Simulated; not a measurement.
# CaNbSe2: a single point and what it writes

One self-consistent run on CaNbSe2 (a borrowed structure type, volume estimated), nothing relaxed, to see its forces and stress, its levels, and how its atoms share the electrons.

All numbers below are computed with an electronic-structure code (DFT, a composed functional ({exchange: {b88: 0.18, rpbe: 0.82}, correlation: pbe}), no spin polarisation, plane waves, PAW).

## Step 1: The structure

Symmetry: P6_3/mmc, No. 194, hexagonal system. The conventional cell has a = 3.552 Å, b = 3.552 Å, c = 15.700 Å, α = 90.00°, β = 90.00°, γ = 120.00°. Around Se (site symmetry 3m) lie 3 Nb at 2.67 Å and 3 Ca at 3.02 Å. Nb (site symmetry -6m2) is surrounded by 6 Se at 2.67 Å. Ca (site symmetry -3m) is surrounded by 6 Se at 3.02 Å.

The coordinates stand in the input below.

It is a restart: the density comes from an earlier run on this cell.

## Step 2: Self-consistent run

File input.yaml:

```yaml
crystal:
  lattice:
    - [1.77581541, 3.07579829, 0.0]
    - [-1.77581541, 3.07579829, 0.0]
    - [0.0, 0.0, 15.700333]
  atoms:
    - { symbol: Se, position: [0.3333, 0.3334, 0.141] }
    - { symbol: Se, position: [0.6666, 0.6667, 0.641] }
    - { symbol: Se, position: [0.3333, 0.3334, 0.359] }
    - { symbol: Se, position: [0.6667, 0.6667, 0.859] }
    - { symbol: Nb, position: [0.0, 0.0, 0.25] }
    - { symbol: Nb, position: [0.0, 0.0, 0.75] }
    - { symbol: Ca, position: [0.0, 0.0, 0.0] }
    - { symbol: Ca, position: [0.0, 0.0, 0.5] }
  symmetry: { tolerance: 0.0003 }
kpoints:
  mp_grid: { grid: [8, 8, 2], shift: [0, 0, 0] }
  band_path:
    path:
      - [0.0, 0.0, 0.0]
      - [0.49999966, -3.4e-07, 0.0]
      - [0.66666632, 0.33333299, 0.0]
      - [0.0, 0.0, 0.0]
      - [0.0, 0.0, 0.5]
      - [0.49999966, -3.4e-07, 0.5]
      - [0.66666632, 0.33333299, 0.5]
      - [0.0, 0.0, 0.5]
    npoints: 7
magnetization:
  spin_polarized: false
scf:
  occupations: { method: cold, width: 0.0251 }
  lower_state_search: "off"
  max_iter: 200
hamiltonian:
  pseudopotentials: { kind: paw }
  xc: { exchange: { b88: 0.18, rpbe: 0.82 }, correlation: pbe }
basis:
  ecutwfc: 420
  fft_grid_basis: typed
output:
  forces: true
  stress: true
  eigenvalues: true
  bader: true
  populations: true
  elf: true
  write_potential: true
  volumetric_format: npy
  dos:
    e_range: [-12, 8]
    de: 0.05
    projected: { site_lists: { Ca: [Ca], Nb: [Nb], Se: [Se] } }
checkpoint:
  read: saved_state
```

The log of the run (excerpt; [...] marks lines left out):

```text
Warning: the atoms were moved onto the symmetric positions of the space group found under crystal.symmetry.tolerance 3.0e-4 (fractional; no operation is sought that the atoms, as they stand in a round, miss by more than twice it, and no atom is moved by as much as it), and the run uses [...]
Warning: RAYON_NUM_THREADS=1 ignored (pool sized by the plan → 1); use --threads N
[...]
Pseudopotentials: kind: paw
Pseudopotential: Se, paw, valence charge 16, recommended cutoff 420 eV (normal), Se.paw
Pseudopotential: Nb, paw, valence charge 13, recommended cutoff 420 eV (normal), Nb.paw
Pseudopotential: Ca, paw, valence charge 10, recommended cutoff 420 eV (normal), Ca.paw
Functional definition: unnamed
[...]
Crystal: 8 atoms, lattice volume = 171.512 Å³
Basis set: ecut = 420 eV, 3299 PW (Γ), exchange–correlation on 48×48×216 points (8 copies of the dense FFT grid, shifted against one another)
Bands: 66, of which v1, the nominal top of the filled ones, is band 55 counted from 1 (54 counted from 0)
Symmetry: 24 space group operations
Space group: P63/mmc (ITA 194), of the structure as read, at distance tolerance 1.7e-3 Å
k-points: 20 of 128
[...]
SCF iter   1: F=—  HF=-34675.796810 eV  |F-HF|=—  |Δ(HF+E_count)|=         —  Δρ=1.85e-3  dr2=2.57e-2  ethr=1.26e-5  ⟨swp⟩=2.6  Hψ=7208  notcnv=0
[...]
SCF iter   6: F=-34675.794048 eV  HF=-34675.794048 eV  |F-HF|=4.29e-8  |Δ(HF+E_count)|=   8.04e-7  S|Δr|=    0.00e0  Δρ=6.16e-6  dr2=6.43e-8  ethr=2.46e-11  ⟨swp⟩=7.0  Hψ=8728  notcnv=0
[...]
NSCF: frozen V_eff on 50 k-points
SCF converged after 6 iterations
Stability not checked: this state was not tested for a lower state beside it, because cold or Methfessel-Paxton smearing, or corrected tetrahedra, fill the levels in a way that the test cannot read (fill_not_monotonic; see scf.lower_state_search)
Free energy (F): -34675.794048 eV
[...]
E sigma→0 (E₀):  -34675.793652 eV
Entropy (-TS):   -0.001187 eV (-0.148 meV/atom)
Fermi energy:    12.802220 eV
[...]
--- Forces (eV/Å), atoms counted from 1 ---
  atom   1  Se     0.00000000     0.00000000     0.06630438
  atom   2  Se     0.00000000     0.00000000     0.06630438
  atom   3  Se     0.00000000     0.00000000    -0.06630438
  atom   4  Se     0.00000000     0.00000000    -0.06630438
  atom   5  Nb     0.00000000     0.00000000     0.00000000
  atom   6  Nb    -0.00000000    -0.00000000     0.00000000
  atom   7  Ca    -0.00000000     0.00000000     0.00000000
  atom   8  Ca    -0.00000000    -0.00000000     0.00000000
[...]
--- Stress (GPa, compression-positive) ---
        2.639848      -0.000000       0.000000
        0.000000       2.639848       0.000000
        0.000000       0.000000      -2.178885
  P = ⅓ Tr σ = 1.0336 GPa (10.336 kbar)
--- Band table (eV; the first three rows and the last of 20) ---
[...]
--- Löwdin populations: 8 sites ---
  site symbol       q [e]
     0     Se     16.4511
     1     Se     16.4511
     2     Se     16.4511
     3     Se     16.4511
     4     Nb     12.7975
     5     Nb     12.7975
     6     Ca      8.6459
     7     Ca      8.6459
  spilling = 0.011897 (of n_electrons = 110.000000)
--- Bader charges: 8 sites ---
  site symbol  charge [e]  shift [e]
     0     Se     -1.1843     0.0005
     1     Se     -1.1843     0.0005
     2     Se     -1.1843     0.0005
     3     Se     -1.1843     0.0005
     4     Nb      1.2037     0.0010
     5     Nb      1.2037     0.0010
     6     Ca      1.1650     0.0001
     7     Ca      1.1650     0.0001
  estimated error of the sums over rays = 6.2e-4 e
```

Wall time 79 s (1 thread, shared host); peak memory 0.62 GiB.

## Step 3: Forces on the atoms, stress on the cell

The largest forces, with each atom's nearest neighbour:

| atom | force (eV/Å) | nearest | distance (Å) | direction |
| --- | --- | --- | --- | --- |
| Se4 | 0.066 | Nb6 | 2.67 | (others are as near) |
| Se2 | 0.066 | Nb6 | 2.67 | (others are as near) |
| Se1 | 0.066 | Nb5 | 2.67 | (others are as near) |
| Se3 | 0.066 | Nb5 | 2.67 | (others are as near) |

Principal stresses (compression positive): -2.18, 2.64, 2.64 GPa; their mean, the pressure, is 1.03 GPa.

## Step 4: Band structure

From bands.tsv, levels at the corners of the path, in eV from the Fermi level:

| point | band 54 | band 55 | band 56 | band 57 | band 58 | band 59 |
| --- | --- | --- | --- | --- | --- | --- |
| Γ | -0.94 | 0.54 | 0.62 | 0.62 | 0.78 | 0.78 |
| M | -1.74 | -0.25 | -0.06 | 1.16 | 1.20 | 1.25 |
| K | -0.84 | 0.20 | 0.20 | 0.59 | 0.60 | 1.01 |
| Γ | -0.94 | 0.54 | 0.62 | 0.62 | 0.78 | 0.78 |
| A | -1.47 | 0.71 | 0.71 | 0.71 | 0.71 | 0.74 |
| L | -1.79 | -0.17 | -0.17 | 1.21 | 1.21 | 1.36 |
| H | -0.84 | 0.15 | 0.15 | 0.60 | 0.60 | 1.30 |
| A | -1.47 | 0.71 | 0.71 | 0.71 | 0.71 | 0.74 |

The same bands between the corners:

```
distance (1/Å)  band 56  band 57
          0.00     0.62     0.62
          0.29     0.26     0.60
          0.58     0.01     0.71
          0.88    -0.04     1.08
          1.11    -0.04     1.15
          1.27     0.12     0.94
          1.44     0.45     0.48
          1.61     0.20     0.59
          1.95     0.28     0.45
          2.29     0.26     0.32
          2.62     0.50     0.61
          2.82     0.62     0.62
          2.88     0.64     0.64
          2.93     0.67     0.67
          2.99     0.71     0.71
          3.28     0.04     0.72
          3.57    -0.27     0.78
          3.87    -0.16     1.13
          4.10    -0.13     1.20
          4.26     0.06     1.06
          4.43     0.16     0.74
          4.60     0.15     0.60
          4.94     0.09     0.47
          5.28    -0.26     0.49
          5.61     0.41     0.70
```

## Step 5: Total and projected density of states

States per cell by energy window, from dos.tsv and pdos.tsv (tetrahedra; eV from the Fermi level):

| from | to | total | Nb d | Se p |
| --- | --- | --- | --- | --- |
| -7.0 | -6.0 | 3.48 | 0.56 | 2.41 |
| -6.0 | -5.0 | 6.39 | 1.04 | 4.75 |
| -5.0 | -4.0 | 5.63 | 1.00 | 4.19 |
| -4.0 | -3.0 | 7.22 | 1.37 | 5.54 |
| -3.0 | -2.0 | 1.29 | 0.31 | 0.95 |
| -2.0 | -1.0 | 3.88 | 3.06 | 0.41 |
| -1.0 | 0.0 | 2.15 | 0.78 | 0.14 |
| 0.0 | 1.0 | 6.51 | 3.40 | 0.95 |

The bands computed are complete only to about 1.9 eV above the Fermi level.

## Step 6: Atomic charges

By element, from the tables in the log (a charge is positive for electrons lost):

| element | atoms | Bader charge (e) | Bader volume (Å³) | Löwdin charge (e) |
| --- | --- | --- | --- | --- |
| Se | 4 | -1.18 | 26.9 | -0.45 |
| Nb | 2 | +1.20 | 16.0 | +0.20 |
| Ca | 2 | +1.16 | 15.8 | +1.35 |

Löwdin charges rest on a small set of atomic orbitals that misses 1.2 % of the electrons, so they need not add up to the cell's charge and can differ from Bader's even in sign.

## Step 7: Maps of the fields

Maps in the plane spanned by a and b at height 0.641 along c (axes of the input's cell), one cell: a runs left to right (11 points from zero), b bottom to top (11 points), 60° apart. Near the nuclei they are pseudo-fields.

Valence density. Values in e/Å³, 11 rows by 11 columns:
```
 0.13  0.13  0.19  0.33  0.59  0.94  1.27  0.94  0.59  0.33  0.18
 0.17  0.13  0.17  0.33  0.69  1.97  6.21  6.20  1.96  0.69  0.33
 0.26  0.14  0.14  0.25  0.59  1.97 13.40 32.80 13.50  1.96  0.59
 0.37  0.16  0.11  0.16  0.37  0.94  6.21 32.80 32.80  6.20  0.94
 0.47  0.19  0.09  0.09  0.19  0.47  1.27  6.21 13.40  6.21  1.27
 0.47  0.20  0.09  0.06  0.09  0.20  0.47  0.94  1.97  1.97  0.94
 0.37  0.19  0.09  0.06  0.06  0.09  0.19  0.37  0.59  0.69  0.59
 0.26  0.16  0.10  0.06  0.06  0.06  0.09  0.16  0.25  0.33  0.33
 0.17  0.14  0.10  0.10  0.09  0.09  0.09  0.11  0.14  0.17  0.19
 0.13  0.13  0.14  0.16  0.19  0.20  0.19  0.16  0.14  0.13  0.13
 0.12  0.13  0.17  0.26  0.37  0.47  0.47  0.37  0.26  0.17  0.13
```

ELF. Values, 11 rows by 11 columns:
```
0.22 0.22 0.44 0.72 0.78 0.78 0.76 0.78 0.78 0.72 0.44
0.37 0.19 0.37 0.72 0.81 0.75 0.56 0.56 0.75 0.81 0.72
0.60 0.21 0.21 0.60 0.78 0.75 0.38 0.15 0.38 0.75 0.78
0.70 0.34 0.13 0.34 0.70 0.78 0.56 0.15 0.15 0.56 0.78
0.72 0.48 0.12 0.12 0.48 0.72 0.76 0.56 0.38 0.56 0.76
0.72 0.52 0.15 0.05 0.15 0.52 0.72 0.78 0.75 0.75 0.78
0.70 0.48 0.15 0.04 0.04 0.15 0.48 0.70 0.78 0.81 0.78
0.60 0.34 0.12 0.05 0.04 0.05 0.12 0.34 0.60 0.72 0.72
0.37 0.21 0.13 0.12 0.15 0.15 0.12 0.13 0.21 0.37 0.44
0.22 0.19 0.21 0.34 0.48 0.52 0.48 0.34 0.21 0.19 0.22
0.19 0.22 0.37 0.60 0.70 0.72 0.72 0.70 0.60 0.37 0.22
```

Atoms within 0.2 Å of the plane, in fractions of a and b: Se at (0.67, 0.67).

Scans along the contacts give these minima of the density:

| contact | length (Å) | minimum at (fraction) | density (e/Å³) | ELF |
| --- | --- | --- | --- | --- |
| Se1–Nb5 | 2.671 | 0.53 | 0.379 | 0.30 |
| Se1–Ca7 | 3.017 | 0.55 | 0.134 | 0.08 |
| Ca7–Ca7 | 3.552 | 0.47 | 0.067 | 0.14 |

## Step 8: What came out

```
                                                 quantity                           value
                                            largest force                0.066 eV/Å on Se
                                                 pressure                         1.0 GPa
                                                character                           metal
density of states, mean within 0.25 eV of the Fermi level             6.4 per eV per cell
                                            Bader charges  Se -1.18, Nb +1.20, Ca +1.16 e
```

In words: It is a metal; within 0.25 eV of the Fermi level the density of states averages 6.4 per eV per cell. The atoms are not at rest: the largest force, 0.07 eV/Å, acts on Se. At 1.0 GPa the cell is compressed and would expand, and unequal principal stresses would change its shape. By Bader's partition Nb gives up most (+1.20 e) and Se takes most (-1.18 e).

Keep in mind: forces and stress of this functional can be off on datasets made for PBE.
